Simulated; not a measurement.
## C3H5O, SMILES C[CH]C=O: an atomisation energy, step by step

Program: the Python package of the program (0.2.0).

The cells in order, each with its output:

In [1]:
```python
from collections import Counter

import dft as az


def energy(molecule, charge=0, unpaired=0):
    calc = molecule.calculation().basis(gaussian='pcseg-2').functional('HF').accuracy('high')
    if charge:
        calc = calc.charge(charge)
    if unpaired:
        calc = calc.spin('collinear', total=unpaired)
    report = calc.run().report
    if report['published_state_doubts']:
        print('  doubts:', report['published_state_doubts'])
    return report['free_energy_ev']
```

In [2]:
```python
geometry = (
    az.Crystal.molecule()
    .atom('C', [-1.1204, 0.0776, -0.015])
    .atom('C', [0.1797, -0.6398, -0.3538])
    .atom('C', [1.3683, 0.2391, -0.119])
    .atom('O', [1.6625, 0.5966, 1.0106])
    .atom('H', [-1.218, 0.9999, -0.6261])
    .atom('H', [-1.977, -0.5905, -0.2416])
    .atom('H', [-1.1478, 0.3426, 1.0636])
    .atom('H', [0.2724, -1.5742, 0.24])
    .atom('H', [1.9804, 0.5488, -0.9588])
)
```

In [3]:
```python
# unpaired electrons of the ground-state atoms
unpaired = {'C': 2, 'O': 2, 'H': 1}
counts = Counter(site.symbol for site in geometry.cartesian_sites)
atom_energy = {s: energy(az.Crystal.molecule().atom(s, (0, 0, 0)), 0, unpaired[s]) for s in counts}
whole = energy(geometry, 0, 1)
for s, e in atom_energy.items():
    print(f'{s:2s} x{counts[s]}  {e:14.5f} eV')
print(f'C3H5O: {whole:.5f} eV')
split = sum(counts[s] * e for s, e in atom_energy.items()) - whole
print(f'atomisation energy (no zero-point term): {96.485332 * split:.1f} kJ/mol, {split / sum(counts.values()):.3f} eV an atom')
```
```text
C  x3     -1025.57196 eV
O  x1     -2035.71315 eV
H  x5       -13.60238 eV
C3H5O: -5207.52400 eV
atomisation energy (no zero-point term): 2613.1 kJ/mol, 3.009 eV an atom
```

2613.1 kJ/mol from the electronic energies, without the zero-point term.

The settings weren't tested for convergence. The geometry is a force-field or estimated start, not a minimum of this method, and the basis set is short of its limit. All parts are taken at fixed geometry, without zero-point energy. The run takes the species as open-shell (spin multiplicity 2), which needn't be its ground state. Hartree-Fock leaves correlation out, so bond, atomisation and ionisation energies come out well too low. It ran for 39 s on 1 thread of Arm Neoverse V1, with other jobs on the host, peak memory 1 GiB.
